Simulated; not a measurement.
**HF on a two-dimensional sheet of GaSb of the honeycomb type: a line through an energy map**

Aim: follow the energy of HF on a two-dimensional sheet of GaSb of the honeycomb type (2 atoms of substrate and one adsorbate in a 1 × 1 cell) along one coordinate, height of the HF axis above the plane of Ga1, with the other held at distance F3-H4 = 1.077 Å.

Program: an electronic-structure code. Level of theory: DFT PBE+D3(BJ), scalar-relativistic, plane waves, PAW. These are calculated values, not measurements.

4 further runs of the same task are left out: 4 set aside as unsound or not needed.

### Step 1. The structure to begin with

Symmetry: Cm, No. 8, monoclinic system. Conventional cell: a = 7.533 Å, b = 4.349 Å, c = 18.705 Å, α = 90.00°, β = 90.00°, γ = 90.00°. Ga (site symmetry m) has 1 F at 1.33 Å as nearest neighbours. Sb (site symmetry m) has 1 H at 1.96 Å as nearest neighbours. Around F (site symmetry m) lie 1 H at 1.08 Å and 1 Ga at 1.33 Å. H (site symmetry m) is surrounded by 1 F at 1.08 Å.

Structure file:

```cif
data_structure
_symmetry_space_group_name_H-M 'Cm'
_symmetry_Int_Tables_number 8
_cell_length_a 7.5330
_cell_length_b 4.3492
_cell_length_c 18.7051
_cell_angle_alpha 90.000
_cell_angle_beta 90.000
_cell_angle_gamma 90.000
_cell_volume 612.82
loop_
_atom_site_label
_atom_site_type_symbol
_atom_site_symmetry_multiplicity
_atom_site_Wyckoff_symbol
_atom_site_fract_x
_atom_site_fract_y
_atom_site_fract_z
_atom_site_occupancy
Ga1 Ga 2 a 0.16667 0.50000 0.25154 1
Sb1 Sb 2 a 0.33333 0.00000 0.21384 1
F1 F 2 a 0.07149 0.50000 0.31142 1
H1 H 2 a 0.42851 0.00000 0.31142 1
```

This is the geometry of the first run shown, built on a cell relaxed beforehand with the same method.

### Step 2. Plan of the line

Atoms count from 1 in the order of the input.

HF lies flat over one site of a rigid substrate while its bond length and height are varied.

- distance F3-H4: 8 values from 0.830 to 2.578 Å
- height of the HF axis above the plane of Ga1: 8 values from 0.80 to 3.60 Å

Nothing else is relaxed. Points are written as (first, second).

### Step 3. Grid point (1.077 Å, 1.12 Å)

The cell repeats along c, and a dipole correction in the vacuum removes the field between the copies.

input.yaml reads:

```yaml
crystal:
  lattice:
    - [4.3491655207, 0.0, 0.0]
    - [-2.1745827604, 3.7664878262, 0.0]
    - [0.0, 0.0, 18.7051453226]
  atoms:
    - { symbol: Ga, position: [0.3333333333, 0.6666666667, 0.2515428371] }
    - { symbol: Sb, position: [0.6666666667, 0.3333333333, 0.2138449037] }
    - { symbol: F, position: [0.14297139, 0.5714862651, 0.3114194101] }
    - { symbol: H, position: [-0.14297139, 0.4285137349, 0.3114194101] }
basis:
  ecutwfc: 420
kpoints:
  mp_grid: { grid: [6, 6, 1] }
hamiltonian:
  xc: pbe
  pseudopotentials: { kind: paw, paw: { folder: soft_1 } }
  dispersion: d3bj
scf:
  occupations: { method: gaussian, width: 0.05 }
output:
  forces: true
  eigenvalues: true
efield:
  axis: 3
  dipole_correction: true
  ramp_width: 0.04
```

Started as:

```sh
$ dft run input.yaml --threads 1 --pin off --max-ram 3072MiB --backend cpu --events-out ev --progress --plain --runs-dir out
```

What it wrote:

```text
Warning: the atoms were moved onto the symmetric positions of the space group found under crystal.symmetry.tolerance 1.0e-5 (fractional; no operation is sought that the atoms, as they stand in a round, miss by more than twice it, and no atom is moved by as much as it), and the run uses the moved positions. Before a round's move an operation carried an atom to 4.96e-6 Å from where it should land, the largest such distance. Atom 2 (counting from 0) moved farthest, by 2.48e-6 Å; the longest move in fractions of the cell, of whichever atom, is 0.05 of the tolerance, in 1 round. To run the atoms as typed, lower crystal.symmetry.tolerance until the operations that they miss are no longer found, or set crystal.symmetry.detect: false (a key that needs symmetry detection or time reversal refuses this as the deck is read). The positions used, in the order of the run's atom list: position: [0.3333333333, 0.6666666666500001, 0.2515428371]; position: [0.6666666667, 0.33333333335, 0.2138449037]; position: [0.14297139, 0.571485695, 0.3114194101]; position: [-0.14297139, 0.42851430499999993, 0.3114194101]; The lattice was moved too: crystal.lattice keeps the space group found at crystal.symmetry.tolerance 1.0e-5 only nearly: the operation that it misses by the most changes a squared length by the fraction 8.48e-12. The run uses the lattice that is a stretch of the typed one, with no rotation, onto the one that keeps every operation to a double's rounding (on a very oblique basis the stretch itself rounds by more); the deck's lattice vector that moved farthest moved by 9.22e-12 Å. To run the lattice as typed, set crystal.symmetry.detect: false, as for the atoms. crystal.lattice made exact, in Å and degrees: [[4.349165520692014, 4.6106902111795796e-12, 0.0], [-2.174582760392014, 3.7664878262046106, 0.0], [0.0, 0.0, 18.7051453226]]. Pasted over the deck's crystal.lattice, beside positions in fractional coordinates, it runs the same cell (given as lengths and angles, that cell in the form's own orientation, a rigid turn of the misfit's size from the one run here, for which a checkpoint.post_process_only pass over this run's state can be refused: where this run relaxes nothing, give such a pass this deck's own crystal.lattice, as typed; behind a relaxation, as crystal.lattice, the state's own cell, identity.cell in its checkpoint.json), and a matrix so pasted ends this notice, except on a very skew basis of the lattice, where the rounding of the pasted numbers themselves can read as a misfit: the cell is then moved again, and that move is told again. The lattice as run is in this notice's lattice.as_run_ang field (Run.prep()["deck_notices"] in Python, the deck_notice line of an events file, deck_notices of dft run --dry-run=json, or deck_notices in record.json in the deck's checkpoint.write directory).
Warning: RAYON_NUM_THREADS=1 ignored (pool sized by the plan → 1); use --threads N
Engine: dft, aarch64-unknown-linux-gnu
Pseudopotentials: kind: paw
Pseudopotential: Ga, paw, valence charge 13, recommended cutoff 420 eV (normal), <dir>
Pseudopotential: Sb, paw, valence charge 15, recommended cutoff 420 eV (normal), <dir>
Pseudopotential: F, paw, valence charge 7, recommended cutoff 420 eV (normal), <dir>
Pseudopotential: H, paw, valence charge 1, recommended cutoff 420 eV (normal), <dir>
Functional definition: PBE
  parameter kappa = 0.804
  parameter beta = 0.06672455060314922
  exchange = pbe_x(kappa = kappa, mu = beta*pi^2/3)
  correlation = pbe_c(beta = beta)
Crystal: 4 atoms, lattice volume = 306.410 Å³
Basis set: ecut = 420 eV, 6021 PW (Γ), exchange–correlation on 60×60×256 points (8 copies of the dense FFT grid, shifted against one another)
Bands: 22, of which v1, the nominal top of the filled ones, is band 18 counted from 1 (17 counted from 0)
Symmetry: 2 space group operations
Space group: Cm (ITA 8), of the structure as read, at distance tolerance 6.7e-5 Å
k-points: 13 of 36 (time reversal used)
Non-local potential: Ga, projectors of the file, l = 0: 2, l = 1: 2, l = 2: 3, l = 3: 1
Non-local potential: Sb, projectors of the file, l = 0: 2, l = 1: 2, l = 2: 2, l = 3: 1
Non-local potential: F, projectors of the file, l = 0: 2, l = 1: 2, l = 2: 1
Non-local potential: H, projectors of the file, l = 0: 2, l = 1: 1
PAW form: soft (Blöchl's): semilocal exchange-correlation on the pseudo side does not see the compensation charge
PAW one-centre angular grid: Ga, 590 points (default); XC on 64 Gauss nodes
PAW one-centre angular grid: Sb, 590 points (default); XC on 64 Gauss nodes
PAW one-centre angular grid: F, 110 points (default); XC on 64 Gauss nodes
PAW one-centre angular grid: H, 110 points (default); XC on 64 Gauss nodes
Initial density: superposition of atomic densities (neutral atoms: chi_scale 0, normalization atom)
Initial wavefunctions: pseudopotential atomic-orbital guess
Functional: x = pbe(κ = 0.804, μ = 0.2195149727645171), c = pbe(β = 0.06672455060314922)
SCF iter   1: F=—  HF=-11084.007314 eV  |F-HF|=—  |Δ(HF+E_count)|=         —  Δρ=4.12e-2  dr2=3.48e0  ethr=3.10e-3  p=0.000 e·Å  D=5.83e-6 V/Å  ΔV_dip=-0.00 eV  dr2_dipole=6.04e-2  V_vac-E_F(+/−)=5.26/5.26 eV  ⟨swp⟩=7.5  Hψ=1702  notcnv=0
efield: sawtooth ramp at fractional position 0.7426 (placed from the atoms, in the widest stretch of the axis that holds none; the zero of the levels goes with the place), width 0.0400; the density the first Hamiltonian is built on has a dipole p = 0.000 e·Å; the dipole correction subtracts the counter field D = 5.83e-6 V/Å, which shifts the + side's vacuum level by -0.00 eV against the − side's; the planar-averaged density in the ramp window peaks in size at 3.2e-6 e/Å³
preconditioner: auto → Resta (q_TF=auto, 1.909 Å⁻¹)  ε∞=1.5  [insulator: Δε(μ)=1.219 eV  Ē_g=14.609 eV  σ=0.050 eV  W_gap=1.00  n_scr=40 (ndim 8)  ℏωp=10.4 eV  f_vac=0.714  D(μ)=0.00/eV (n_scr^D=0)  ε∞_Penn≈1.5  vacuum switching on, ρ_ref=1.5e-2 e/Å³]
SCF iter   2: F=—  HF=-11083.062406 eV  |F-HF|=—  |Δ(HF+E_count)|=   9.45e-1  Δρ=1.22e-2  dr2=2.79e-1  ethr=3.10e-3  p=0.163 e·Å  D=9.61e-2 V/Å  ΔV_dip=-1.80 eV  dr2_dipole=3.02e-3  V_vac-E_F(+/−)=3.27/5.07 eV  ⟨swp⟩=3.5  Hψ=735  notcnv=0
SCF iter   3: F=—  HF=-11083.040957 eV  |F-HF|=—  |Δ(HF+E_count)|=   2.14e-2  Δρ=5.20e-3  dr2=5.37e-2  ethr=7.76e-4  p=0.127 e·Å  D=7.50e-2 V/Å  ΔV_dip=-1.40 eV  dr2_dipole=1.54e-3  V_vac-E_F(+/−)=3.11/4.51 eV  ⟨swp⟩=2.8  Hψ=575  notcnv=0
SCF iter   4: F=—  HF=-11083.062152 eV  |F-HF|=—  |Δ(HF+E_count)|=   2.12e-2  Δρ=1.95e-3  dr2=3.41e-2  ethr=1.49e-4  p=0.166 e·Å  D=9.79e-2 V/Å  ΔV_dip=-1.83 eV  dr2_dipole=6.78e-3  V_vac-E_F(+/−)=2.64/4.48 eV  ⟨swp⟩=4.0  Hψ=664  notcnv=0
SCF iter   5: F=—  HF=-11083.058179 eV  |F-HF|=—  |Δ(HF+E_count)|=   3.97e-3  Δρ=1.19e-3  dr2=7.14e-3  ethr=9.48e-5  p=0.130 e·Å  D=7.69e-2 V/Å  ΔV_dip=-1.44 eV  dr2_dipole=1.08e-3  V_vac-E_F(+/−)=2.81/4.24 eV  ⟨swp⟩=3.9  Hψ=586  notcnv=0
SCF iter   6: F=—  HF=-11083.057152 eV  |F-HF|=—  |Δ(HF+E_count)|=   1.03e-3  Δρ=2.75e-4  dr2=3.64e-4  ethr=1.98e-5  p=0.137 e·Å  D=8.08e-2 V/Å  ΔV_dip=-1.51 eV  dr2_dipole=5.17e-5  V_vac-E_F(+/−)=2.77/4.28 eV  ⟨swp⟩=1.8  Hψ=330  notcnv=0
SCF iter   7: F=—  HF=-11083.057105 eV  |F-HF|=—  |Δ(HF+E_count)|=   4.72e-5  Δρ=8.38e-5  dr2=1.88e-5  ethr=1.01e-6  p=0.138 e·Å  D=8.16e-2 V/Å  ΔV_dip=-1.53 eV  dr2_dipole=1.52e-6  V_vac-E_F(+/−)=2.77/4.30 eV  ⟨swp⟩=2.0  Hψ=442  notcnv=0
SCF iter   8: F=—  HF=-11083.057204 eV  |F-HF|=—  |Δ(HF+E_count)|=   9.90e-5  Δρ=1.89e-5  dr2=7.70e-7  ethr=5.23e-8  p=0.139 e·Å  D=8.18e-2 V/Å  ΔV_dip=-1.53 eV  dr2_dipole=1.06e-9  V_vac-E_F(+/−)=2.77/4.30 eV  ⟨swp⟩=2.2  Hψ=474  notcnv=0
SCF iter   9: F=-11083.057205 eV  HF=-11083.057205 eV  |F-HF|=1.61e-7  |Δ(HF+E_count)|=   8.57e-7  Δρ=6.32e-6  dr2=8.90e-8  ethr=2.78e-10  p=0.139 e·Å  D=8.18e-2 V/Å  ΔV_dip=-1.53 eV  dr2_dipole=2.09e-10  V_vac-E_F(+/−)=2.77/4.30 eV  ⟨swp⟩=10.1  Hψ=1747  notcnv=0
SCF 1 converged in 9 iterations: F = -11083.057205 eV  dr2 = 8.90e-8
SCF converged after 9 iterations
Free energy (F): -11083.057205 eV
Harris-Foulkes:  -11083.057205 eV  (|F-HF|=1.61e-7)
Internal energy: -11083.057205 eV  (E = F + TS)
E sigma→0 (E₀):  -11083.057205 eV
Fermi energy:    -0.930535 eV
Dipole field:    D = 0.081853 V/Å  (p = 0.138604 e·Å, saw-weighted, corrected)
Work function:   Φ+ = 2.7679 eV   Φ− = 4.2989 eV
Levels:          The Fermi level and band energies are counted from a zero that moves with the ramp; work functions are not
--- Per-component energies (eV) ---
  E_band       = -650.597056
  E_kinetic    = 497.118896
  E_local      = -20259.260428  (includes V_loc(G=0)·N_el)
  E_nonlocal   = 394.319585
  E_hartree    = 9911.001483
  E_xc         = -248.791124
  E_vxc        = -257.973526  (∫ρ·V_xc dr)
  E_paw        = -6747.994784  (= ΣΔE_a)
  E_vpaw       = -847.565089  (= ΣTr[D̂ρ^β])
  E_aug_tail   = 0.000004  (compensation charges beyond the density's cutoff)
  E_efield     = 0.005673  (sawtooth field / dipole correction)
  E_vefield    = 0.754941  (∫n·V_field dr)
  E_ewald      = 5370.953268
  E_disp       = -0.409778  (pairwise vdW)
  E_smearing   = -0.000000  (= −TS)
  E_closure    = -0.000000  (closes the sum)
  Σ components = -11083.057205   (vs F -11083.057205, Δ=0.00e0)
--- Forces (eV/Å), atoms counted from 1 ---
  atom   1  Ga    20.14153262    11.62871928   -35.99946672
  atom   2  Sb    -1.97043473    -1.13763102    -1.90356302
  atom   3  F    -14.81979116    -8.55621042    38.29138507
  atom   4  H     -3.35122408    -1.93483012    -0.38840109
  max |Σ_I F_I| component: 8.27e-5 eV/Å
--- Band table (eV; the first three rows and the last of 13) ---
  k-point 0: bands = ["-32.4291", "-29.5318", "-29.5071", "-29.4841", "-29.4723", "-29.4571", "-18.8733", "-18.0256", "-18.0194", "-17.1738", "-17.1427", "-13.0883", "-12.5123", "-10.5805", "-9.7597", "-3.9743", "-1.8450", "-1.4061", "-0.3177", "0.7954", "1.8932", "2.4941"]
  k-point 1: bands = ["-32.4283", "-29.5305", "-29.5069", "-29.4844", "-29.4718", "-29.4569", "-18.8680", "-18.0276", "-18.0176", "-17.1712", "-17.1431", "-13.1503", "-12.3554", "-10.6457", "-9.6458", "-3.8625", "-3.5173", "-1.6490", "0.6840", "1.1571", "2.2777", "2.6403"]
  k-point 2: bands = ["-32.4268", "-29.5279", "-29.5067", "-29.4851", "-29.4706", "-29.4566", "-18.8575", "-18.0311", "-18.0144", "-17.1669", "-17.1432", "-13.2425", "-12.0387", "-10.7792", "-9.3500", "-5.4963", "-3.2537", "-2.1361", "0.5643", "1.6024", "2.3761", "3.1560"]
  k-point 12: bands = ["-32.4259", "-29.5288", "-29.5026", "-29.4843", "-29.4687", "-29.4580", "-18.8405", "-18.0169", "-18.0101", "-17.1986", "-17.1316", "-13.6247", "-11.5443", "-10.6848", "-9.6404", "-5.3569", "-2.7614", "-2.3614", "-0.4549", "1.8203", "2.6268", "3.8237"]
```

Run time: 11 s. Hardware: 1 thread of Arm Neoverse V1, shared host; peak memory 0.45 GiB.

This gives gap on the mesh 0.95 eV; ionisation potential 3.24 eV (top face), 4.77 eV (bottom face); electron affinity 2.29 eV (top face), 3.82 eV (bottom face); dipole along +c 0.139 e·Å per cell.

### Step 4. The run at (1.077 Å, 1.76 Å)

input.yaml: that of step 3 with these lines changed.

```diff
@@ -8,4 +8,4 @@
     - { symbol: Sb, position: [0.6666666667, 0.3333333333, 0.2138449037] }
-    - { symbol: F, position: [0.14297139, 0.5714862651, 0.3114194101] }
-    - { symbol: H, position: [-0.14297139, 0.4285137349, 0.3114194101] }
+    - { symbol: F, position: [0.14297139, 0.5714862651, 0.3456345947] }
+    - { symbol: H, position: [-0.14297139, 0.4285137349, 0.3456345947] }
 basis:
```

Started as:

```sh
$ dft run input.yaml --threads 1 --pin off --max-ram 3072MiB --backend cpu --events-out ev --progress --plain --runs-dir out
```

What it wrote, shortened:

```text
[...]
SCF converged after 9 iterations
Free energy (F): -11091.100085 eV
[...]
E sigma→0 (E₀):  -11091.100085 eV
Fermi energy:    -1.542257 eV
Dipole field:    D = 0.062611 V/Å  (p = 0.106021 e·Å, saw-weighted, corrected)
Work function:   Φ+ = 3.6092 eV   Φ− = 4.7803 eV
Levels:          The Fermi level and band energies are counted from a zero that moves with the ramp; work functions are not
[...]
--- Forces (eV/Å), atoms counted from 1 ---
  atom   1  Ga     0.64088266     0.37001378    -1.82194622
  atom   2  Sb    -0.39981874    -0.23083546    -0.34234551
  atom   3  F     -1.59258226    -0.91947780     3.06638024
  atom   4  H      1.35155325     0.78031963    -0.90212007
[...]
--- Band table (eV; the first three rows and the last of 13) ---
[... band rows left out ...]
[...]
```

Wall time 11 s (1 thread of Arm Neoverse V1, shared host); peak memory 0.45 GiB.

This gives gap on the mesh 0.58 eV (a mesh can miss band crossings, so it may be none); dipole along +c 0.106 e·Å per cell.

### Step 5. Grid point (1.077 Å, 2.08 Å)

input.yaml: that of step 4 with these lines changed.

```diff
@@ -8,4 +8,4 @@
     - { symbol: Sb, position: [0.6666666667, 0.3333333333, 0.2138449037] }
-    - { symbol: F, position: [0.14297139, 0.5714862651, 0.3456345947] }
-    - { symbol: H, position: [-0.14297139, 0.4285137349, 0.3456345947] }
+    - { symbol: F, position: [0.14297139, 0.5714862651, 0.362742187] }
+    - { symbol: H, position: [-0.14297139, 0.4285137349, 0.362742187] }
 basis:
```

Started as:

```sh
$ dft run input.yaml --threads 1 --pin off --max-ram 3072MiB --backend cpu --events-out ev --progress --plain --runs-dir out
```

What it wrote, shortened:

```text
[...]
SCF converged after 9 iterations
Free energy (F): -11091.449757 eV
[...]
E sigma→0 (E₀):  -11091.449757 eV
Fermi energy:    -1.657326 eV
Dipole field:    D = 0.054583 V/Å  (p = 0.092427 e·Å, saw-weighted, corrected)
Work function:   Φ+ = 3.8092 eV   Φ− = 4.8302 eV
Levels:          The Fermi level and band energies are counted from a zero that moves with the ramp; work functions are not
[...]
--- Forces (eV/Å), atoms counted from 1 ---
  atom   1  Ga     0.08147699     0.04704076    -0.24520818
  atom   2  Sb    -0.16434562    -0.09488499    -0.17663459
  atom   3  F     -2.58601046    -1.49303383     1.04228858
  atom   4  H      2.66888914     1.54088387    -0.62047339
[...]
--- Band table (eV; the first three rows and the last of 13) ---
[... band rows left out ...]
[...]
```

Wall time 11 s (1 thread of Arm Neoverse V1, shared host); peak memory 0.45 GiB.

Read from this run: gap on the mesh 0.68 eV (a mesh can miss band crossings, so it may be none); dipole along +c 0.092 e·Å per cell.

### Step 6. Point (1.077 Å, 2.60 Å)

input.yaml: that of step 5 with these lines changed.

```diff
@@ -8,4 +8,4 @@
     - { symbol: Sb, position: [0.6666666667, 0.3333333333, 0.2138449037] }
-    - { symbol: F, position: [0.14297139, 0.5714862651, 0.362742187] }
-    - { symbol: H, position: [-0.14297139, 0.4285137349, 0.362742187] }
+    - { symbol: F, position: [0.14297139, 0.5714862651, 0.3905420245] }
+    - { symbol: H, position: [-0.14297139, 0.4285137349, 0.3905420245] }
 basis:
```

Started as:

```sh
$ dft run input.yaml --threads 1 --pin off --max-ram 3072MiB --backend cpu --events-out ev --progress --plain --runs-dir out
```

What it wrote:

```text
[... 41 lines left out ...]
SCF 1 converged in 9 iterations: F = -11091.493249 eV  dr2 = 3.60e-8
SCF converged after 9 iterations
Free energy (F): -11091.493249 eV
Harris-Foulkes:  -11091.493249 eV  (|F-HF|=7.13e-8)
Internal energy: -11091.493249 eV  (E = F + TS)
E sigma→0 (E₀):  -11091.493249 eV
Fermi energy:    -1.720774 eV
Dipole field:    D = 0.038558 V/Å  (p = 0.065291 e·Å, saw-weighted, corrected)
Work function:   Φ+ = 4.0313 eV   Φ− = 4.7526 eV
Levels:          The Fermi level and band energies are counted from a zero that moves with the ramp; work functions are not
--- Per-component energies (eV) ---
  E_band       = -622.793159
  E_kinetic    = 479.667024
  E_local      = -17198.749679  (includes V_loc(G=0)·N_el)
  E_nonlocal   = 382.443042
  E_hartree    = 8399.437791
  E_xc         = -244.786316
  E_vxc        = -252.450232  (∫ρ·V_xc dr)
  E_paw        = -6738.197427  (= ΣΔE_a)
  E_vpaw       = -833.493403  (= ΣTr[D̂ρ^β])
  E_aug_tail   = -0.000010  (compensation charges beyond the density's cutoff)
  E_efield     = 0.001259  (sawtooth field / dipole correction)
  E_vefield    = 0.923458  (∫n·V_field dr)
  E_ewald      = 3829.051218
  E_disp       = -0.360151  (pairwise vdW)
  E_smearing   = -0.000000  (= −TS)
  E_closure    = 0.000000  (closes the sum)
  Σ components = -11091.493249   (vs F -11091.493249, Δ=0.00e0)
--- Forces (eV/Å), atoms counted from 1 ---
  atom   1  Ga    -0.01646388    -0.00950543     0.11998957
  atom   2  Sb    -0.03711533    -0.02142855    -0.04076516
  atom   3  F     -3.58157646    -2.06782413     0.19866529
  atom   4  H      3.63517241     2.09876777    -0.27790935
  max |Σ_I F_I| component: 1.97e-5 eV/Å
--- Band table (eV; the first three rows and the last of 13) ---
  k-point 0: bands = ["-30.1477", "-30.1453", "-30.0919", "-30.0906", "-30.0873", "-27.1672", "-16.7508", "-16.6968", "-16.6941", "-16.6324", "-16.6298", "-12.0920", "-10.6935", "-7.7269", "-7.3830", "-4.4499", "-2.1520", "-2.1375", "-1.3041", "-0.3358", "1.9733", "2.0763"]
  k-point 1: bands = ["-30.1477", "-30.1445", "-30.0918", "-30.0908", "-30.0869", "-27.1657", "-16.7462", "-16.7002", "-16.6948", "-16.6331", "-16.6269", "-11.8477", "-10.7132", "-7.7235", "-7.4141", "-4.9407", "-3.4734", "-2.5842", "-0.1673", "0.1303", "1.8824", "2.3522"]
  k-point 2: bands = ["-30.1480", "-30.1425", "-30.0919", "-30.0911", "-30.0859", "-27.1627", "-16.7366", "-16.7081", "-16.6957", "-16.6380", "-16.6176", "-11.1890", "-10.7499", "-7.7835", "-7.4752", "-6.6848", "-3.2424", "-3.1220", "-0.2753", "0.3638", "1.1282", "3.2923"]
  k-point 12: bands = ["-30.1463", "-30.1436", "-30.0925", "-30.0905", "-30.0854", "-27.1595", "-16.7305", "-16.7110", "-16.6976", "-16.6428", "-16.6115", "-10.9484", "-10.5462", "-8.2474", "-7.4248", "-7.2169", "-3.4826", "-2.7494", "-0.6461", "0.3322", "1.4129", "3.9964"]
```

Run time: 10 s. Hardware: 1 thread of Arm Neoverse V1, shared host; peak memory 0.45 GiB.

From the log: gap on the mesh 0.83 eV; ionisation potential 4.45 eV (top face), 5.17 eV (bottom face); electron affinity 3.61 eV (top face), 4.34 eV (bottom face); dipole along +c 0.065 e·Å per cell.

(Continued in part 2 of 3.)
